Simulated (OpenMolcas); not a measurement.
# [CoCl6]4− ([CoCl6]4-): a chain of runs

Wanted: a series of 10 runs (ROHF/ANO-RCC-MB, CASSCF(7,5)/ANO-RCC-VDZP, CASPT2[IPEA 0](7,5)/ANO-RCC-VDZP, SC-NEVPT2(7,5)/ANO-RCC-VDZP, MC-PDFT[tPBE](7,5)/ANO-RCC-VDZP) of Cl6Co. 

The results are computed with OpenMolcas 26.06.

1 further run of the same task is left out (it didn't finish).

### Step 1. The system as given

[CoCl6]4− has 7 atoms, charge -4, and is taken as a doublet. SMILES: `[Cl][Co-4]([Cl])([Cl])([Cl])([Cl])[Cl]`. The shape comes from GFN2-xTB, which is rough for such elements, and wasn't checked as a minimum.

Bond lengths: Co1–Cl2 2.576 Å, Co1–Cl3 2.579 Å, Co1–Cl4 2.309 Å, Co1–Cl5 2.310 Å, Co1–Cl6 2.308 Å, Co1–Cl7 2.307 Å. Some angles: Cl2–Co1–Cl3 180.0°, Cl2–Co1–Cl4 90.0°, Cl2–Co1–Cl5 90.0°, Cl2–Co1–Cl6 90.0°, Cl2–Co1–Cl7 90.1°, Cl3–Co1–Cl4 90.0°, Cl3–Co1–Cl5 90.0°, Cl3–Co1–Cl6 90.0°, Cl3–Co1–Cl7 90.0°, Cl4–Co1–Cl5 180.0°.

### Step 2. The energy at ROHF/ANO-RCC-MB (DKH2) (run 1)

File input.xyz:

```xyz
7

Co     0.000340    -0.000320     0.000780
Cl    -0.021250    -0.011240     2.576900
Cl     0.020870     0.011510    -2.577870
Cl     2.309070     0.004920     0.018570
Cl    -2.309110    -0.004580    -0.018300
Cl    -0.005800     2.307240     0.011140
Cl     0.005890    -2.307530    -0.011220
```

File step1.input:

```
&GATEWAY
 COORD
 input.xyz
 BASIS
 ANO-RCC-MB
 GROUP
 NoSym

&SEWARD

&SCF
 UHF
 CHARGE
 -4
 SPIN
 2
 PRORBITALS
 0

&RASSCF
 FILEORB
 $Project.UnaOrb
 SPIN
 2
 NACTEL
 1 0 0
 INACTIVE
 66
 RAS2
 1
 OUTORBITALS
 Canonical
 ORBLISTING
 Nothing
```

Launch:

```console
$ export MOLCAS_MEM=1860
$ pymolcas step1.input > step1.log
```

Output:

```text
--- Start Module: gateway ---
[...]
--- Stop Module: gateway /rc=_RC_ALL_IS_WELL_ ---
[...]
      Basis functions           72
[...]
--- Start Module: scf ---
[...]
       Convergence after  14 Iterations
[...]
::    Total SCF energy                              -4156.8443549148
[...]
      Total spin, S                                     0.5008888454
[...]
--- Stop Module: scf /rc=_RC_ALL_IS_WELL_ ---
[...]
--- Start Module: rasscf ---
[...]
      Number of active orbitals                  1
[...]
      Spin quantum number                      0.5
[...]
      Active orbitals                            1
[...]
      Number of CSFs                             1
[...]
      Number of root(s) required                 1
[...]
      Convergence after  5 iterations
[...]
      printout of CI-coefficients larger than  0.05 for root  1
      energy=   -4156.844098
      conf/sym  1     Coeff  Weight
             1  u   1.00000 1.00000
      Natural orbitals and occupation numbers for root  1
      sym 1:   1.000000
      ************************************************************************************************************************
      *                                                    Final results                                                     *
[...]
::    RASSCF root number  1 Total energy:  -4156.84409847
[...]
      Total electronic charge=  133.000000
      Total            charge=   -4.000000
[...]
      Dipole Moment (debye):
      Origin of the operator (angstrom)=    0.0000   -0.0000    0.0001
                   X=  4.5429E-03               Y= -3.6341E-03               Z=  1.2494E-02           Total=  1.3782E-02
      Center of Charge (angstrom)
[...]
--- Stop Module: rasscf /rc=_RC_ALL_IS_WELL_ ---
[...]
```

It took 17 s on 1 thread of Arm Neoverse V1, shared host; peak memory 0.47 GiB.

### Step 3. The excited states at CASSCF(7,5)/ANO-RCC-VDZP (DKH2, RICD fitting, 10 states averaged) (run 2)

input.xyz is that of step 2.

File step2.inp:

```
&GATEWAY
 COORD=input.xyz
 BASIS=ANO-RCC-MB
 GROUP=NoSym

&SEWARD

&RASSCF
 FILEORB=$CurrDir/step1.RasOrb
 ALTER=3
 1 46 64
 1 47 65
 1 48 66
 SPIN=2
 NACTEL=7 0 0
 INACTIVE=63
 RAS2=5
 CIROOT=10 10 1
 ORBLISTING=Nothing
>>> COPY $Project.RunFile RUNFIL1
>>> COPY $Project.RasOrb INPORB

&GATEWAY
 COORD=input.xyz
 BASIS=ANO-RCC-VDZP
 GROUP=NoSym
 RICD

&SEWARD
>>> COPY $Project.RunFile RUNFIL2

&EXPBAS

&RASSCF
 FILEORB=$Project.ExpOrb
 SPIN=2
 NACTEL=7 0 0
 INACTIVE=63
 RAS2=5
 CIROOT=10 10 1
 ORBLISTING=Nothing
```

Launch:

```console
$ export MOLCAS_MEM=1860
$ pymolcas step2.inp > step2.log
```

Output:

```text
--- Start Module: gateway ---
[...]
      Basis functions           72
[...]
      Number of active orbitals                  5
[...]
      Spin quantum number                      0.5
[...]
      Active orbitals                            5
[...]
      Number of CSFs                            40
[...]
      Number of root(s) required                10
[...]
      Convergence after 25 iterations
[...]
      printout of CI-coefficients larger than  0.05 for root  1
      energy=   -4156.855677
      conf/sym  11111     Coeff  Weight
             1  222u0  -0.96355 0.92843
            16  220u2  -0.14897 0.02219
            22  202u2  -0.14355 0.02061
            26  022u2  -0.09761 0.00953
            38  uud22  -0.08294 0.00688
[...]
      Natural orbitals and occupation numbers for root  1
      sym 1:   1.968677   1.941164   1.939211   1.016913   0.134036
      Natural orbitals and occupation numbers for root  2
      sym 1:   1.885525   1.932447   1.935109   0.219798   1.027122
      Natural orbitals and occupation numbers for root  3
      sym 1:   1.931422   1.895773   1.069054   1.749024   0.354726
[...]
::    RASSCF root number  1 Total energy:  -4156.85567750
::    RASSCF root number  2 Total energy:  -4156.83894863
[...]
      Basis functions          142
[...]
      Convergence after 31 iterations
[...]
      Natural orbitals and occupation numbers for root  7
      sym 1:   1.886729   1.867811   1.112642   1.010343   1.122475
      Natural orbitals and occupation numbers for root  8
      sym 1:   1.494741   1.498850   1.499272   1.350728   1.156410
      Natural orbitals and occupation numbers for root  9
      sym 1:   1.667909   1.167704   1.164899   1.703698   1.295790
      Natural orbitals and occupation numbers for root 10
      sym 1:   1.896248   1.307460   1.688677   1.259698   0.847917
      ************************************************************************************************************************
      *                                                    Final results                                                     *
[...]
::    RASSCF root number  7 Total energy:  -4157.07553325
::    RASSCF root number  8 Total energy:  -4157.07489040
::    RASSCF root number  9 Total energy:  -4157.06297581
::    RASSCF root number 10 Total energy:  -4157.05891487
[...]
      Total electronic charge=  133.000000
      Total            charge=   -4.000000
[...]
      Dipole Moment (debye):
      Origin of the operator (angstrom)=    0.0000   -0.0000    0.0001
                   X=  4.7330E-03               Y= -3.4404E-03               Z=  1.3226E-02           Total=  1.4462E-02
      Center of Charge (angstrom)
[...]
```

Run time: 86 s. Hardware: 1 thread of Arm Neoverse V1, shared host; peak memory 0.47 GiB.

The roots found:

```csv
excited state,energy (eV)
1,0.434
2,0.526
3,0.532
4,0.688
5,0.784
6,0.790
7,0.807
8,1.132
9,1.242
```

Runs 3 to 7 aren't shown in full; the table further down has their settings and results.

### Step 4. The quartet: a single-point energy at SC-NEVPT2(7,5)/ANO-RCC-VDZP (DKH2, RICD fitting, pt2 variant SC-NEVPT2) (run 8)

input.xyz is that of step 3.

File step8.input:

```
* Cl6Co NEVPT2

&GATEWAY
  Coord=input.xyz
  Basis=ANO-RCC-VDZP
  Group=NoSym
  RICD

&SEWARD

&RASSCF
  FileOrb=$CurrDir/step2.RasOrb
  Spin=4
  Nactel=7 0 0
  Inactive=63
  Ras2=5
  OrbListing=Nothing

&CASPT2
  SC-NEVPT2
```

Launch:

```console
$ export MOLCAS_MEM=1860
$ pymolcas step8.input > step8.log
```

Output:

```text
--- Start Module: gateway ---
[...]
--- Stop Module: gateway /rc=_RC_ALL_IS_WELL_ ---
[...]
      Basis functions          142
[...]
--- Start Module: rasscf ---
[...]
      Number of active orbitals                  5
[...]
      Spin quantum number                      1.5
[...]
      Active orbitals                            5
[...]
      Number of CSFs                            10
[...]
      Number of root(s) required                 1
[...]
      Convergence after 17 iterations
[...]
      printout of CI-coefficients larger than  0.05 for root  1
      energy=   -4157.168924
      conf/sym  11111     Coeff  Weight
             2  2u2uu  -0.99763 0.99527
             7  u2uu2  -0.06875 0.00473
      Natural orbitals and occupation numbers for root  1
      sym 1:   1.995273   1.004727   1.995273   1.000000   1.004727
      ************************************************************************************************************************
      *                                                    Final results                                                     *
[...]
::    RASSCF root number  1 Total energy:  -4157.16892432
[...]
      Total electronic charge=  133.000000
      Total            charge=   -4.000000
[...]
      Dipole Moment (debye):
      Origin of the operator (angstrom)=    0.0000   -0.0000    0.0001
                   X=  4.6211E-03               Y= -3.3772E-03               Z=  1.3417E-02           Total=  1.4587E-02
      Center of Charge (angstrom)
[...]
--- Stop Module: rasscf /rc=_RC_ALL_IS_WELL_ ---
[...]
--- Start Module: caspt2 ---
[...]
      E2 (Variational):          -1.3416067711
[...]
      E2 (Variational):          -1.3415802180
      Total energy:           -4158.5105045372
[...]
      Reference weight:           0.68242
[...]
::    SC-NEVPT2 Root  1     Total energy:  -4158.51050454
[...]
--- Stop Module: caspt2 /rc=_RC_ALL_IS_WELL_ ---
[...]
```

Wall time 48 s (1 thread of Arm Neoverse V1, shared host); peak memory 0.24 GiB.

Run 9 isn't shown in full; the table further down has it.

### Step 5. The energy at SC-NEVPT2(7,5)/ANO-RCC-VDZP (DKH2, RICD fitting, pt2 variant SC-NEVPT2) (run 10)

input.xyz is that of step 4.

File step10.inp:

```
* Cl6Co NEVPT2
>>> EXPORT MOLCAS_PRINT=2

&GATEWAY
 Coord = input.xyz
 Basis = ANO-RCC-VDZP
 Group = NoSym
 RICD

&SEWARD

&RASSCF
 FileOrb = $CurrDir/step2.RasOrb
 Spin = 2
 Nactel = 7 0 0
 Inactive = 63
 Ras2 = 5
 OrbListing = Nothing

&CASPT2
 SC-NEVPT2
```

Launch:

```console
$ export MOLCAS_MEM=1860
$ pymolcas step10.inp > step10.log
```

Output:

```text
--- Start Module: gateway ---
[...]
--- Stop Module: gateway /rc=_RC_ALL_IS_WELL_ ---
[...]
      Basis functions          142
[...]
--- Start Module: rasscf ---
[...]
      Number of active orbitals                  5
[...]
      Spin quantum number                      0.5
[...]
      Active orbitals                            5
[...]
      Number of CSFs                            40
[...]
      Number of root(s) required                 1
[...]
      Convergence after 14 iterations
[...]
      printout of CI-coefficients larger than  0.05 for root  1
      energy=   -4157.107848
      conf/sym  11111     Coeff  Weight
             1  222u0  -0.96425 0.92977
            15  2202u   0.06219 0.00387
            16  220u2  -0.13951 0.01946
            21  2022u  -0.06205 0.00385
            22  202u2  -0.13985 0.01956
            26  022u2  -0.10865 0.01180
[...]
      Natural orbitals and occupation numbers for root  1
      sym 1:   1.964768   1.941498   1.941656   1.019403   0.132675
      ************************************************************************************************************************
      *                                                    Final results                                                     *
[...]
::    RASSCF root number  1 Total energy:  -4157.10784815
[...]
      Total electronic charge=  133.000000
      Total            charge=   -4.000000
[...]
      Dipole Moment (debye):
      Origin of the operator (angstrom)=    0.0000   -0.0000    0.0001
                   X=  4.5823E-03               Y= -3.2410E-03               Z=  1.2532E-02           Total=  1.3731E-02
      Center of Charge (angstrom)
[...]
--- Stop Module: rasscf /rc=_RC_ALL_IS_WELL_ ---
[...]
--- Start Module: caspt2 ---
[...]
      E2 (Variational):          -1.3630215639
[...]
      E2 (Variational):          -1.3629900959
      Total energy:           -4158.4708382435
[...]
      Reference weight:           0.67767
[...]
::    SC-NEVPT2 Root  1     Total energy:  -4158.47083824
[...]
--- Stop Module: caspt2 /rc=_RC_ALL_IS_WELL_ ---
[...]
```

Wall time 43 s (1 thread of Arm Neoverse V1, shared host); peak memory 0.24 GiB.

### Step 6. All runs side by side

```csv
run,level,integral approximation,task,partner,energy (Eh),wall time
1,ROHF/ANO-RCC-MB (DKH2),none,energy,base,-4156.844098,17 s
2,"CASSCF(7,5)/ANO-RCC-VDZP (DKH2, RICD fitting, 10 states averaged)",RICD,excited,base,-4157.104563,86 s
3,"CASSCF(7,5)/ANO-RCC-VDZP (DKH2, RICD fitting, multiplet size 2, 10 states averaged)",RICD,magnetism,base,-4157.104563,32 s
4,"CASPT2[IPEA 0](7,5)/ANO-RCC-VDZP (DKH2, RICD fitting, ipea shift 0 Eh, multiplet size 2, pt2 variant MS, 10 states averaged)",RICD,magnetism,base,-4158.502298,2 min
5,"SC-NEVPT2(7,5)/ANO-RCC-VDZP (DKH2, RICD fitting, pt2 variant QD-SC-NEVPT2, 10 states averaged)",RICD,excited,base,-4158.471460,89 s
6,"MC-PDFT[tPBE](7,5)/ANO-RCC-VDZP (DKH2, RICD fitting, 10 states averaged)",RICD,excited,base,-4161.420570,62 s
7,"CASPT2[IPEA 0](7,5)/ANO-RCC-VDZP (DKH2, RICD fitting, ipea shift 0 Eh, pt2 variant SS)",RICD,energy,other spin,-4158.555688,51 s
8,"SC-NEVPT2(7,5)/ANO-RCC-VDZP (DKH2, RICD fitting, pt2 variant SC-NEVPT2)",RICD,energy,other spin,-4158.510505,48 s
9,"CASPT2[IPEA 0](7,5)/ANO-RCC-VDZP (DKH2, RICD fitting, ipea shift 0 Eh, pt2 variant SS)",RICD,energy,base,-4158.500134,46 s
10,"SC-NEVPT2(7,5)/ANO-RCC-VDZP (DKH2, RICD fitting, pt2 variant SC-NEVPT2)",RICD,energy,base,-4158.470838,43 s
```

### Step 7. What came out

```
                                                                          quantity           value
                                 run 10, SC-NEVPT2(7,5)/ANO-RCC-VDZP: total energy  -4158.47084 Eh
vertical energy of the quartet above the doublet, CASPT2[IPEA 0](7,5)/ANO-RCC-VDZP       -1.512 eV
     vertical energy of the quartet above the doublet, SC-NEVPT2(7,5)/ANO-RCC-VDZP       -1.079 eV
```

At CASPT2[IPEA 0](7,5)/ANO-RCC-VDZP: at this shape the quartet lies 1.51 eV (146 kJ/mol) below the doublet. At SC-NEVPT2(7,5)/ANO-RCC-VDZP: at this shape the quartet lies 1.08 eV (25 kcal/mol) below the doublet. In run 1 the basis is minimal, so the values are rough. All runs together took 9.9 min, the longest 2 min.

A small anion of this charge may not be bound in the gas phase; the finite basis can hold electrons that would leave.
